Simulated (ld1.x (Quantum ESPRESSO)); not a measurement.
# Pseudopotential generation for Zn: PAW, LDA (PW92), part 2 of 2

Task: generate the file, and judge it by its errors in other configurations, its logarithmic derivatives, its ghosts and its cutoff.

ld1.x (Quantum ESPRESSO) 7.5; LDA (PW92), scalar-relativistic. Earlier steps stand in the parts before.

## (3) Transferability test

The input, Zn.test.in:

```
 &input
   title='Zn', zed=30., rel=1, dft='PW', iswitch=2,
   config='[Ar] 3d10 4s1.75 4p0.25 4f-2'
 /
 &test
   file_pseudo='Zn.UPF', nconf=10,
   configts(1)='3d10 4s1.75 4p0.25',
   configts(2)='3d10 4s2 4p0',
   configts(3)='3d10 4s1 4p0',
   configts(4)='3d10 4s0 4p0',
   configts(5)='3d10 4s1.5 4p0',
   configts(6)='3d8 4s0 4p0',
   configts(7)='3d9 4s0 4p0',
   configts(8)='3d10 4s0 4p1',
   configts(9)='3d10 4s1.75 4p0.25', lsdts(9)=1,
   configts(10)='3d10 4s1 4p0', lsdts(10)=1
 /
```

Launch:

```sh
$ ld1.x < Zn.test.in > Zn.test.out
```

Zn.test.out, the pseudopotential blocks, each with the warnings that came before it:

```text
     ---------------------- Testing the pseudopotential ----------------------

     Zn
     scalar relativistic calculation

     atomic number is 30.00   valence charge is 12.00
     dft =SLA  PW   NOGX NOGC   lsd =0 sic =0 latt =0  beta=0.20 tr2=1.0E-14
     mesh =1201 r(mesh) =  99.36527 xmin = -7.00 dx = 0.01250

     n l     nl             e AE (Ry)        e PS (Ry)    De AE-PS (Ry)
     3 2     3D   1(10.00)       -0.80970       -0.80971        0.00001
     1 0     4S   1( 1.75)       -0.48644       -0.48645        0.00000
     2 1     4P   1( 0.25)       -0.11321       -0.11321        0.00000

     eps = 6.1E-15  iter =  5

     Etot =   -3586.547672 Ry,   -1793.273836 Ha,  -48797.466990 eV
     Etotps =  -238.278758 Ry,    -119.139379 Ha,   -3241.947663 eV

     Ekin =     227.045214 Ry,     113.522607 Ha,    3089.107513 eV
     Encl =    -450.378376 Ry,    -225.189188 Ha,   -6127.709969 eV
     Ehrt =     122.545934 Ry,      61.272967 Ha,    1667.322372 eV
     Ecxc =    -137.491531 Ry,     -68.745766 Ha,   -1870.667579 eV
     (Ecc =     -28.050821 Ry,     -14.025411 Ha,    -381.650866 eV)

     ---------------------- End of pseudopotential test ----------------------

     ---------------------- Testing the pseudopotential ----------------------

     Zn
     [...]
     n l     nl             e AE (Ry)        e PS (Ry)    De AE-PS (Ry)
     3 2     3D   1(10.00)       -0.76619       -0.76648        0.00029
     1 0     4S   1( 2.00)       -0.45713       -0.45708       -0.00005
     2 1     4P   1( 0.00)       -0.09037       -0.09037       -0.00000

     eps = 4.1E-15  iter =  9

     Etot =   -3586.640087 Ry,   -1793.320044 Ha,  -48798.724372 eV
     Etotps =  -238.371185 Ry,    -119.185592 Ha,   -3243.205191 eV
     dEtot_ae =      -0.092416 Ry
     dEtot_ps =      -0.092427 Ry,   Delta E=       0.000011 Ry

     [...]
     ---------------------- End of pseudopotential test ----------------------

     ---------------------- Testing the pseudopotential ----------------------

     Zn
     [...]
     n l     nl             e AE (Ry)        e PS (Ry)    De AE-PS (Ry)
     3 2     3D   1(10.00)       -1.47890       -1.47843       -0.00046
     1 0     4S   1( 1.00)       -1.05408       -1.05411        0.00002
     2 1     4P   1( 0.00)       -0.58749       -0.58720       -0.00030

     eps = 1.5E-15  iter =  9

     Etot =   -3585.891572 Ry,   -1792.945786 Ha,  -48788.540306 eV
     Etotps =  -237.622595 Ry,    -118.811298 Ha,   -3233.020110 eV
     dEtot_ae =       0.656099 Ry
     dEtot_ps =       0.656163 Ry,   Delta E=      -0.000064 Ry

     [...]
     ---------------------- End of pseudopotential test ----------------------

     ---------------------- Testing the pseudopotential ----------------------

     Zn
     [...]
     n l     nl             e AE (Ry)        e PS (Ry)    De AE-PS (Ry)
     3 2     3D   1(10.00)       -2.29510       -2.29460       -0.00049
     1 0     4S   1( 0.00)       -1.70795       -1.70739       -0.00056
     2 1     4P   1( 0.00)       -1.15337       -1.15144       -0.00193

     eps = 5.5E-15  iter = 10

     Etot =   -3584.512505 Ry,   -1792.256252 Ha,  -48769.777135 eV
     Etotps =  -236.243542 Ry,    -118.121771 Ha,   -3214.257133 eV
     dEtot_ae =       2.035167 Ry
     dEtot_ps =       2.035216 Ry,   Delta E=      -0.000050 Ry

     [...]
     ---------------------- End of pseudopotential test ----------------------

     ---------------------- Testing the pseudopotential ----------------------

     Zn
     [...]
     n l     nl             e AE (Ry)        e PS (Ry)    De AE-PS (Ry)
     3 2     3D   1(10.00)       -1.10725       -1.10713       -0.00012
     1 0     4S   1( 1.50)       -0.74510       -0.74510       -0.00000
     2 1     4P   1( 0.00)       -0.32476       -0.32467       -0.00009

     eps = 1.5E-15  iter =  9

     Etot =   -3586.340570 Ry,   -1793.170285 Ha,  -48794.649228 eV
     Etotps =  -238.071644 Ry,    -119.035822 Ha,   -3239.129726 eV
     dEtot_ae =       0.207102 Ry
     dEtot_ps =       0.207114 Ry,   Delta E=      -0.000013 Ry

     [...]
     ---------------------- End of pseudopotential test ----------------------

     Warning: n=2, l=1 expected 0 nodes, found 1
     Warning: n=3, l=2 expected 0 nodes, found 1
     ---------------------- Testing the pseudopotential ----------------------

     Zn
     [...]
     n l     nl             e AE (Ry)        e PS (Ry)    De AE-PS (Ry)
     3 2     3D   1( 8.00)       -5.41533       -5.51253        0.09721  !
     1 0     4S   1( 0.00)       -3.64154       -3.65788        0.01634  !
     2 1     4P   1( 0.00)       -2.87509       -3.11483        0.23974  !

     eps = 4.3E-17  iter = 11

     Etot =   -3576.938342 Ry,   -1788.469171 Ha,  -48666.725407 eV
     Etotps =  -228.595671 Ry,    -114.297836 Ha,   -3110.202553 eV
     dEtot_ae =       9.609329 Ry
     dEtot_ps =       9.683087 Ry,   Delta E=      -0.073758 Ry

     [...]
     ---------------------- End of pseudopotential test ----------------------

     ---------------------- Testing the pseudopotential ----------------------

     Zn
     [...]
     n l     nl             e AE (Ry)        e PS (Ry)    De AE-PS (Ry)
     3 2     3D   1( 9.00)       -3.75365       -3.78418        0.03053  !
     1 0     4S   1( 0.00)       -2.62172       -2.62519        0.00347
     2 1     4P   1( 0.00)       -1.95525       -1.97280        0.01755  !

     eps = 9.5E-16  iter = 10

     Etot =   -3581.506690 Ry,   -1790.753345 Ha,  -48728.880937 eV
     Etotps =  -233.225053 Ry,    -116.612526 Ha,   -3173.188494 eV
     dEtot_ae =       5.040982 Ry
     dEtot_ps =       5.053706 Ry,   Delta E=      -0.012724 Ry

     [...]
     ---------------------- End of pseudopotential test ----------------------

     ---------------------- Testing the pseudopotential ----------------------

     Zn
     [...]
     n l     nl             e AE (Ry)        e PS (Ry)    De AE-PS (Ry)
     3 2     3D   1(10.00)       -1.60866       -1.60683       -0.00183
     1 0     4S   1( 0.00)       -1.13663       -1.13730        0.00067
     2 1     4P   1( 1.00)       -0.65773       -0.65784        0.00011

     eps = 9.1E-15  iter = 11

     Etot =   -3585.419453 Ry,   -1792.709726 Ha,  -48782.116793 eV
     Etotps =  -237.149981 Ry,    -118.574991 Ha,   -3226.589872 eV
     dEtot_ae =       1.128219 Ry
     dEtot_ps =       1.128777 Ry,   Delta E=      -0.000558 Ry

     [...]
     ---------------------- End of pseudopotential test ----------------------

     ---------------------- Testing the pseudopotential ----------------------

     Zn
     [...]
     n l     nl             e AE (Ry)        e PS (Ry)    De AE-PS (Ry)
     3 2     3D   1( 5.00)       -0.81002       -0.81008        0.00006
     1 0     4S   1( 1.00)       -0.49674       -0.49673       -0.00001
     2 1     4P   1( 0.25)       -0.12176       -0.12176       -0.00000
     3 2     3D   2( 5.00)       -0.80614       -0.80614       -0.00000
     1 0     4S   2( 0.75)       -0.47284       -0.47286        0.00002
     2 1     4P   2( 0.00)       -0.10163       -0.10164        0.00001

     eps = 3.8E-15  iter = 11

     Etot =   -3586.550409 Ry,   -1793.275204 Ha,  -48797.504232 eV
     Etotps =  -238.281498 Ry,    -119.140749 Ha,   -3241.984933 eV
     dEtot_ae =      -0.002737 Ry
     dEtot_ps =      -0.002739 Ry,   Delta E=       0.000002 Ry

     [...]
     ---------------------- End of pseudopotential test ----------------------

     ---------------------- Testing the pseudopotential ----------------------

     Zn
     [...]
     n l     nl             e AE (Ry)        e PS (Ry)    De AE-PS (Ry)
     3 2     3D   1( 5.00)       -1.48199       -1.48162       -0.00037
     1 0     4S   1( 1.00)       -1.08654       -1.08651       -0.00003
     2 1     4P   1( 0.00)       -0.61514       -0.61491       -0.00023
     3 2     3D   2( 5.00)       -1.46724       -1.46665       -0.00059
     1 0     4S   2( 0.00)       -1.00705       -1.00721        0.00016
     2 1     4P   2( 0.00)       -0.54592       -0.54559       -0.00033

     eps = 3.3E-15  iter = 10

     Etot =   -3585.911117 Ry,   -1792.955558 Ha,  -48788.806221 eV
     Etotps =  -237.642097 Ry,    -118.821048 Ha,   -3233.285442 eV
     dEtot_ae =       0.636555 Ry
     dEtot_ps =       0.636661 Ry,   Delta E=      -0.000107 Ry

     [...]
     ---------------------- End of pseudopotential test ----------------------
```

The tests as a table, with energies relative to 3d10 4s1.75 4p0.25. Spin-polarised rows fill open shells by Hund's rule and count from the unpolarised reference. A star marks tests that logged a warning.

| valence configuration | charge | ΔE all-electron (eV) | error AE − PS (meV) |
| --- | --- | --- | --- |
| 3d10 4s2 4p0 | 0 | -1.257 | +0.1 |
| 3d10 4s1 4p0 | +1 | 8.927 | -0.9 |
| 3d10 4s0 4p0 | +2 | 27.690 | -0.7 |
| 3d10 4s1.5 4p0 | +0.5 | 2.818 | -0.2 |
| 3d8 4s0 4p0 * | +4 | 130.742 | -1004 |
| 3d9 4s0 4p0 | +3 | 68.586 | -173 |
| 3d10 4s0 4p1 | +1 | 15.350 | -7.6 |
| 3d10 4s1.75 4p0.25 (spin-polarised) | 0 | -0.037 | 0.0 |
| 3d10 4s1 4p0 (spin-polarised) | +1 | 8.661 | -1.5 |

## (4) Logarithmic derivatives

Taken from the files of the generation run. The phase is arctan(r·u′/u) with u = r·R, unwrapped, with energies in Ry. A pole is an energy at which the radial function vanishes at the test radius. The pseudo phase is shifted by a multiple of π to meet the all-electron one at the reference energy. Levels narrower than the energy grid can be missing from the poles. Left out: f, where the overlap operator is not positive , so their phases aren't trusted. The last column is the largest difference on the grid between −1 and +1 Ry.

```tsv
channel	radius (bohr)	reference (Ry)	poles AE	poles PS	window around the reference with phases within 0.05 rad (Ry)	largest difference near zero (rad)
s	3.38	-0.49	-0.06, 3.99	-0.06, 3.98	the whole range	0.000
p	3.38	-0.11	0.71, 4.84	0.71, 4.20	below 2.2	0.000
d	3.38	-0.81	-0.79, 2.08	-0.79, 2.08	the whole range	0.000
```

Phases (rad) along the scan:

```tsv
E (Ry)	p AE	p PS	d AE	d PS
-3.00	1.391	1.391	1.404	1.404
-2.52	1.373	1.372	1.390	1.390
-2.04	1.347	1.346	1.371	1.371
-1.56	1.307	1.306	1.344	1.344
-1.08	1.233	1.233	1.293	1.293
-0.60	1.040	1.039	-1.847	-1.847
-0.12	-0.201	-0.201	-1.976	-1.976
0.36	-1.401	-1.401	-2.294	-2.294
0.84	-1.612	-1.612	-3.656	-3.656
1.32	-1.737	-1.737	-4.450	-4.450
1.80	-1.908	-1.913	-4.648	-4.648
2.28	-2.478	-2.563	-4.750	-4.750
2.76	-4.056	-4.168	-4.839	-4.839
3.24	-4.464	-4.517	-4.972	-4.972
3.72	-4.590	-4.636	-5.395	-5.393
4.20	-4.655	-4.713	-7.127	-7.123
4.68	-4.700	-4.810	-7.604	-7.603
```

## (5) Plane-wave convergence, by spherical Bessel functions

This step uses the generator's waves and projectors in a separate script. Basis: spherical Bessel functions vanishing at 20 bohr, q² up to the cutoff; potential fixed at the reference.

No cutoffs are read. The overlap operator is not positive in f (lowest eigenvalue -2.067), so the test is not defined there. Ghost test: ghost state, bound below the all-electron valence or empty levels of the same l: s at -62.8 eV (f not tested).

## (6) What came out

What follows sums up all 2 parts.

| quantity | value |
| --- | --- |
| cutoffs | not determined |
| bound ghosts | s at -62.82 eV |
| largest test error (AE − PS), unpolarised tests | -1004 meV, for 3d8 4s0 4p0 (this test logged a warning) |
| largest phase difference near zero energy, channels read | 0.000 rad |
| lowest eigenvalue of the overlap (Bessel basis) | -2.067 (f) |

In words: A bound ghost (s) makes it unfit for use: electrons can fall into a state that the atom doesn't have. The overlap operator is not positive definite in f, so a plane-wave run would break down once the basis is large enough. The worst unpolarised test, 3d8 4s0 4p0, is off by 1004 meV on 130.7 eV; by total energies transferability rates as poor. That test lies far up in energy; among those under 40 eV, nearer to bonding, the largest error is 7.6 meV. No cutoffs are read. Near zero energy the phases of the channels with partial waves that could be evaluated agree within 0.001 rad. These are tests on the free atom; a crystal test is still owed.

Cost: the calculation behind this needed 2.5 s on one thread of Arm Neoverse V1. The machine was shared, so the time is rough.
